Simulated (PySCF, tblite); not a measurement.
# C₂H₁₃AsSSi₃: geometry, infrared bands and NMR shifts

Wanted: the infrared bands and NMR shifts of C₂H₁₃AsSSi₃ (`C[Si@H]([AsH2])S[SiH2]C[SiH3]`), by calculation.

Computed with tblite 0.8.0 and PySCF 2.14.0, with density-fitted response routines of our own, on a single molecule in the gas phase. Atoms are numbered from 0 throughout.

### 1 Starting geometry

20 atoms, charge 0, multiplicity 1; geometry from: force field or distance geometry start.

Bonds of the start (Å): C0–Si1 1.85, Si1–As2 2.33, Si1–S3 2.15, S3–Si4 2.15, Si4–C5 1.86, C5–Si6 1.87, C0–H7 1.11, C0–H8 1.11, C0–H9 1.12, Si1–H10 1.46, As2–H11 1.58, As2–H12 1.58, Si4–H13 1.48, Si4–H14 1.46, C5–H15 1.12, C5–H16 1.11, Si6–H17 1.47, Si6–H18 1.47, Si6–H19 1.46.

### 2 Relaxing the molecule with GFN2-xTB

The job: settings as JSON, then the geometry in Å.

```
{"job": {"kind": "relax", "xc": "GFN2-xTB", "basis": "xTB"}, "charge": 0, "multiplicity": 1}
C     -3.084800     1.572600    -0.172700
Si    -1.869600     0.190600    -0.384900
As    -2.781600    -1.776000     0.463100
S     -0.075500     0.675700     0.702600
Si     1.041200    -0.934800    -0.181100
C      2.805400    -0.889100     0.410100
Si     3.657300     0.659400    -0.213100
H     -2.651200     2.519700    -0.564600
H     -4.015900     1.329300    -0.728600
H     -3.335700     1.702000     0.908600
H     -1.565500     0.021900    -1.807000
H     -4.156800    -1.502000    -0.255600
H     -3.255900    -1.056300     1.782200
H      1.025900    -0.800500    -1.655800
H      0.440100    -2.212000     0.193400
H      2.821600    -0.897600     1.534100
H      3.350400    -1.775500     0.032300
H      2.961000     1.838200     0.310400
H      5.051600     0.669400     0.259100
H      3.632900     0.675800    -1.673200
```

Launch:

```
$ OMP_NUM_THREADS=1 python probes_run.py task.json out
```

One launch serves the whole session: the jobs run in the order shown.

Log:

```text
step      E/eV     max force
  0    -591.66327    1.406
  1    -591.77431    0.675
  2    -591.82720    0.512
  3    -591.85451    0.449
  4    -591.87781    0.537
  5    -591.89073    0.445
  6    -591.90096    0.299
  7    -591.90553    0.204
  8    -591.90862    0.154
  9    -591.91168    0.201
 10    -591.91569    0.192
 11    -591.91959    0.183
 12    -591.92274    0.124
 13    -591.92553    0.134
 14    -591.92864    0.141
 15    -591.93183    0.158
 16    -591.93449    0.103
 17    -591.93656    0.107
 18    -591.93854    0.111
 19    -591.94072    0.116
 20    -591.94280    0.100
 21    -591.94460    0.105
 22    -591.94644    0.106
 23    -591.94868    0.136
 24    -591.95099    0.113
 25    -591.95251    0.080
 26    -591.95323    0.061
 27    -591.95378    0.053
 28    -591.95451    0.067
 29    -591.95533    0.073
 30    -591.95594    0.052
 31    -591.95631    0.048
 32    -591.95661    0.045
 33    -591.95700    0.060
 34    -591.95746    0.073
 35    -591.95786    0.053
 36    -591.95812    0.032
 37    -591.95832    0.035
 38    -591.95857    0.058
 39    -591.95886    0.073
 40    -591.95912    0.057
 41    -591.95930    0.029
 42    -591.95944    0.028
 43    -591.95963    0.048
 44    -591.95990    0.063
 45    -591.96022    0.061
 46    -591.96046    0.034
 47    -591.96058    0.023
 48    -591.96064    0.024
 49    -591.96071    0.027
 50    -591.96081    0.025
 51    -591.96095    0.030
 52    -591.96111    0.026
 53    -591.96123    0.021
 54    -591.96131    0.021
 55    -591.96136    0.017
 56    -591.96143    0.021
 57    -591.96151    0.027
 58    -591.96161    0.029
 59    -591.96171    0.025
 60    -591.96180    0.025
 61    -591.96188    0.030
 62    -591.96199    0.037
 63    -591.96214    0.041
 64    -591.96229    0.038
 65    -591.96242    0.029
 66    -591.96252    0.027
 67    -591.96262    0.032
 68    -591.96274    0.038
 69    -591.96287    0.038
 70    -591.96296    0.030
 71    -591.96302    0.020
 72    -591.96307    0.017
 73    -591.96312    0.019
 74    -591.96318    0.021
 75    -591.96322    0.019
 76    -591.96325    0.014
 77    -591.96328    0.010
```

Step by step: (not every step is listed)

| step | energy from step 0 (eV) | largest force (eV/Å) |
| --- | --- | --- |
| 0 | 0.0000 | 1.4060 |
| 1 | -0.1110 | 0.6750 |
| 2 | -0.1639 | 0.5119 |
| 3 | -0.1912 | 0.4490 |
| 4 | -0.2145 | 0.5369 |
| 5 | -0.2275 | 0.4446 |
| 6 | -0.2377 | 0.2986 |
| 7 | -0.2423 | 0.2037 |
| 8 | -0.2454 | 0.1540 |
| 14 | -0.2654 | 0.1413 |
| 20 | -0.2795 | 0.0997 |
| 26 | -0.2900 | 0.0611 |
| 32 | -0.2933 | 0.0446 |
| 38 | -0.2953 | 0.0581 |
| 44 | -0.2966 | 0.0634 |
| 50 | -0.2975 | 0.0253 |
| 56 | -0.2982 | 0.0211 |
| 62 | -0.2987 | 0.0370 |
| 68 | -0.2995 | 0.0383 |
| 72 | -0.2998 | 0.0174 |
| 73 | -0.2998 | 0.0193 |
| 74 | -0.2999 | 0.0215 |
| 75 | -0.2999 | 0.0192 |
| 76 | -0.3000 | 0.0143 |
| 77 | -0.3000 | 0.0096 |

Distances of close pairs at the start and the end, largest changes first:

| bond | before (Å) | after (Å) | change (Å) |
| --- | --- | --- | --- |
| As2–H12 | 1.576 | 1.500 | -0.076 |
| As2–H11 | 1.576 | 1.503 | -0.073 |
| C0–Si1 | 1.852 | 1.902 | +0.050 |
| C5–H15 | 1.124 | 1.090 | -0.034 |
| C5–Si6 | 1.874 | 1.904 | +0.030 |
| C0–H9 | 1.118 | 1.087 | -0.030 |
| C0–H7 | 1.113 | 1.086 | -0.027 |
| Si4–C5 | 1.861 | 1.887 | +0.026 |

The end geometry stands in the next job.

### 3 Harmonic vibrations with GFN2-xTB

The job: settings as JSON, then the geometry in Å.

```
{"job": {"kind": "ir", "xc": "GFN2-xTB", "basis": "xTB"}, "charge": 0, "multiplicity": 1}
C     -3.090567     1.657718    -0.102853
Si    -2.016744     0.131763    -0.471827
As    -2.870174    -1.868411     0.394656
S     -0.072341     0.616553     0.364347
Si     1.085415    -1.070233    -0.249603
C      2.827283    -0.824328     0.432409
Si     3.734593     0.733812    -0.180692
H     -2.653050     2.567725    -0.501515
H     -4.078135     1.534283    -0.539265
H     -3.211078     1.792129     0.969518
H     -1.800808     0.025954    -1.925995
H     -4.226176    -1.544072    -0.166139
H     -3.262249    -1.199195     1.678558
H      1.062553    -1.120944    -1.712132
H      0.427825    -2.272475     0.283903
H      2.781006    -0.793765     1.520910
H      3.413682    -1.705733     0.175113
H      3.055315     1.937436     0.286948
H      5.102190     0.701527     0.348365
H      3.786312     0.710933    -1.645310
```

Log:

```text
mode    cm-1     km/mol
  1       9.0      0.30
  2      25.6      1.70
  3      43.0      0.72
  4      63.0      1.16
  5      65.7      1.19
  6      88.0      1.34
  7     105.7      0.21
  8     122.8      1.41
  9     130.7      5.35
 10     139.5      0.92
 11     171.1      4.19
 12     209.6      0.58
 13     331.0     10.73
 14     450.3     36.34
 15     482.2    169.17
 16     487.6     28.65
 17     505.1     25.70
 18     528.0     20.46
 19     566.5     18.11
 20     571.1    119.92
 21     616.6    196.09
 22     641.8     79.80
 23     651.3      4.76
 24     685.8     82.49
 25     706.8     68.23
 26     737.2    421.93
 27     747.5     38.61
 28     782.8    166.01
 29     783.6    386.79
 30     792.5    379.85
 31     801.7    211.30
 32     817.4    198.50
 33     824.0    111.95
 34     834.1     61.51
 35    1003.6    154.35
 36    1021.1      7.62
 37    1137.6     93.23
 38    1357.0     15.86
 39    1449.3      0.52
 40    1467.3      0.50
 41    1469.2      2.32
 42    1909.1    738.47
 43    1926.3    465.92
 44    2142.1    256.37
 45    2175.8    350.17
 46    2235.9    349.51
 47    2241.5    120.56
 48    2254.4    476.48
 49    2305.4    236.78
 50    2977.6     44.67
 51    2986.4     12.51
 52    3022.4     19.21
 53    3028.1     21.64
 54    3043.3     17.23
```

The strongest bands and the atoms that carry them (share of the mass-weighted mode):

| cm⁻¹ | km/mol | atoms |
| --- | --- | --- |
| 737 | 421.9 | H17 19 %, H14 18 %, H13 16 %, C5 14 % |
| 784 | 386.8 | H19 52 %, H17 27 % |
| 792 | 379.9 | H18 38 %, H17 27 % |
| 1909 | 738.5 | H11 97 % |
| 1926 | 465.9 | H12 97 % |
| 2176 | 350.2 | H14 93 % |
| 2236 | 349.5 | H18 73 %, H19 16 % |
| 2254 | 476.5 | H13 73 %, H19 22 % |

### 4 Shielding tensors: PBE0/pcSseg-1

Settings changed since step 3:

```diff
@@ -1,2 +1,2 @@
-{"job": {"kind": "ir", "xc": "GFN2-xTB", "basis": "xTB"}, "charge": 0, "multiplicity": 1}
+{"job": {"kind": "nmr", "xc": "PBE0", "basis": "pcSseg-1"}, "charge": 0, "multiplicity": 1}
 C     -3.090567     1.657718    -0.102853
```

Method: GIAO PBE0/pcSseg-1 NMR shielding, non-relativistic, gas phase.

Log:

```text
coarse grid: 75384 points
cycle   1  E = -3585.4073856740  dE = -6.447e-01  |g| = 8.071e-01  |ddm| = 4.065e+00
cycle   2  E = -3585.3868428040  dE =  2.054e-02  |g| = 7.046e-01  |ddm| = 1.080e+00
cycle   3  E = -3585.4735919086  dE = -8.675e-02  |g| = 1.343e-01  |ddm| = 7.757e-01
cycle   4  E = -3585.4785372795  dE = -4.945e-03  |g| = 2.711e-02  |ddm| = 1.993e-01
cycle   5  E = -3585.4787278070  dE = -1.905e-04  |g| = 5.103e-03  |ddm| = 3.635e-02
cycle   6  E = -3585.4787337674  dE = -5.960e-06  |g| = 1.888e-03  |ddm| = 7.176e-03
final grid: 152856 points
cycle   7  E = -3585.4787534167  dE =  7.513e-07  |g| = 2.571e-03  |ddm| = 5.764e-03
cycle   8  E = -3585.4787518150  dE =  1.602e-06  |g| = 3.552e-03  |ddm| = 7.210e-03
cycle   9  E = -3585.4787553654  dE = -3.550e-06  |g| = 1.254e-04  |ddm| = 4.060e-03
cycle  10  E = -3585.4787553691  dE = -3.718e-09  |g| = 2.528e-05  |ddm| = 1.806e-04
cycle  11  E = -3585.4787553693  dE = -1.637e-10  |g| = 3.418e-06  |ddm| = 3.056e-05
converged SCF energy = -3585.4787553693

GIAO shielding tensors (ppm)
atom      isotropic    diamagn.    paramagn.     s11        s22        s33       span
  0 C      179.127     253.801     -74.674    166.478    177.955    192.948     26.469
  1 Si     343.501     881.284    -537.782    288.698    363.750    378.056     89.358
  2 As    1946.278    2879.214    -932.935   1795.495   1980.276   2063.063    267.568
  3 S      780.647    1064.338    -283.691    723.812    761.772    856.358    132.545
  4 Si     375.757     882.782    -507.025    339.614    368.862    418.796     79.182
  5 C      196.850     258.427     -61.578    185.749    196.319    208.482     22.733
  6 Si     423.885     878.977    -455.092    400.804    407.373    463.476     62.672
  7 H       30.781      31.463      -0.682     25.336     28.555     38.453     13.117
  8 H       31.180      28.369       2.811     26.195     28.799     38.548     12.353
  9 H       30.956      31.359      -0.403     27.373     29.128     36.365      8.993
 10 H       26.199      30.711      -4.511     22.438     24.946     31.214      8.777
 11 H       29.985      29.268       0.717     22.696     24.585     42.674     19.978
 12 H       30.009      30.546      -0.537     23.004     25.302     41.721     18.717
 13 H       26.801      31.953      -5.152     22.810     25.973     31.619      8.809
 14 H       26.393      31.476      -5.084     20.289     27.839     31.050     10.761
 15 H       31.528      32.665      -1.137     26.472     29.525     38.587     12.116
 16 H       31.760      29.369       2.391     25.695     28.810     40.776     15.080
 17 H       27.506      29.335      -1.829     22.919     28.135     31.464      8.545
 18 H       27.592      27.592       0.000     23.698     25.080     33.999     10.301
 19 H       27.772      28.684      -0.913     24.169     26.229     32.917      8.748
```

Run time: 54 s. Hardware: 1 thread of Arm Neoverse V2, shared host; peak memory 1.1 GiB.

Shifts follow as δ = σ(reference) − σ, with reference shieldings (ppm) from runs at the same level and on the same kind of geometry: ¹H TMS 31.72, ¹³C TMS 186.9, ²⁹Si TMS 349.2, ³³S CS2 504, ⁷⁵As AsH3 1989. The references are single molecules in the gas phase. Shifts against hydride references such as AlH4− lie on their own scale. Atoms listed in one row are averaged.

| atoms | environment | σ (ppm) | δ (ppm) |
| --- | --- | --- | --- |
| C0 | methyl carbon bonded to Si | 179.1 | 7.8 |
| C5 | sp3 CH2 bonded to 2 Si | 196.8 | -9.9 |
| H10 | hydrogen on a silicon bonded to C, As, S | 26.20 | 5.52 |
| H14 | hydrogen on a silicon bonded to C, S | 26.39 | 5.32 |
| H13 | hydrogen on a silicon bonded to C, S | 26.80 | 4.92 |
| H17, H18, H19 | hydrogen on a silicon bonded to C | 27.62 | 4.09 |
| H11, H12 | hydrogen on an arsenic bonded to Si | 30.00 | 1.72 |
| H7, H8, H9 | hydrogen on a methyl carbon bonded to Si | 30.97 | 0.74 |
| H15 | hydrogen on an sp3 CH2 bonded to 2 Si | 31.53 | 0.19 |
| H16 | hydrogen on an sp3 CH2 bonded to 2 Si | 31.76 | -0.04 |
| Si1 | silicon bonded to C, As, S, H | 343.5 | 5.7 |
| Si4 | silicon bonded to C, S, 2 H | 375.8 | -26.6 |
| Si6 | silicon bonded to C, 3 H | 423.9 | -74.7 |
| As2 | arsenic bonded to Si, 2 H | 1946 | 42 |
| S3 | sulfur bonded to 2 Si | 781 | -277 |

The run also stored atomic charges by several schemes (e):

| atoms | Mulliken | IAO | Hirshfeld | ESP fit |
| --- | --- | --- | --- | --- |
| C0 | -0.61 | -0.70 | -0.21 | -0.71 |
| Si1 | 0.64 | 0.64 | 0.28 | 0.60 |
| As2 | -0.33 | -0.05 | 0.05 | -0.23 |
| S3 | -0.54 | -0.45 | -0.18 | -0.43 |
| Si4 | 0.58 | 0.70 | 0.31 | 0.45 |
| C5 | -0.85 | -0.82 | -0.24 | -0.29 |
| Si6 | 0.50 | 0.61 | 0.31 | 0.39 |

Mayer bond orders: C0–Si1 0.97, Si1–As2 0.92, Si1–S3 0.94, S3–Si4 0.94, Si4–C5 0.94, C5–Si6 0.91.

### 5 Outcome

```
                                                              quantity                                                value
                             strongest single infrared mode (GFN2-xTB)                                1909 cm⁻¹, 738 km/mol
                                          zero-point energy (GFN2-xTB)                                        81.0 kcal/mol
                                ¹³C shifts against TMS (PBE0/pcSseg-1)                                        7.8, -9.9 ppm
¹H shifts against TMS (PBE0/pcSseg-1, means over atoms taken as alike)  5.52, 5.32, 4.92, 4.09, 1.72, 0.74, 0.19, -0.04 ppm
                               ²⁹Si shifts against TMS (PBE0/pcSseg-1)                                5.7, -26.6, -74.7 ppm
                              ⁷⁵As shifts against AsH3 (PBE0/pcSseg-1)                                               42 ppm
                                ³³S shifts against CS2 (PBE0/pcSseg-1)                                             -277 ppm
```

In words: Relaxing lowered the energy by 0.300 eV in 77 steps; the close pair that moved most is As2–H12, from 1.576 to 1.500 Å. No mode is imaginary among the 54: a minimum at this level. The strongest single mode, at 1909 cm⁻¹, moves mainly H11. GFN2-xTB is a fitted tight-binding method: band positions and strengths are rough. Its intensities can rank the bands wrongly. At PBE0/pcSseg-1: The widest tensor belongs to As2: span 268 ppm, with a paramagnetic part of -933 ppm. Spin-orbit coupling is left out, which matters for shieldings and couplings at and beside the heavy atoms.
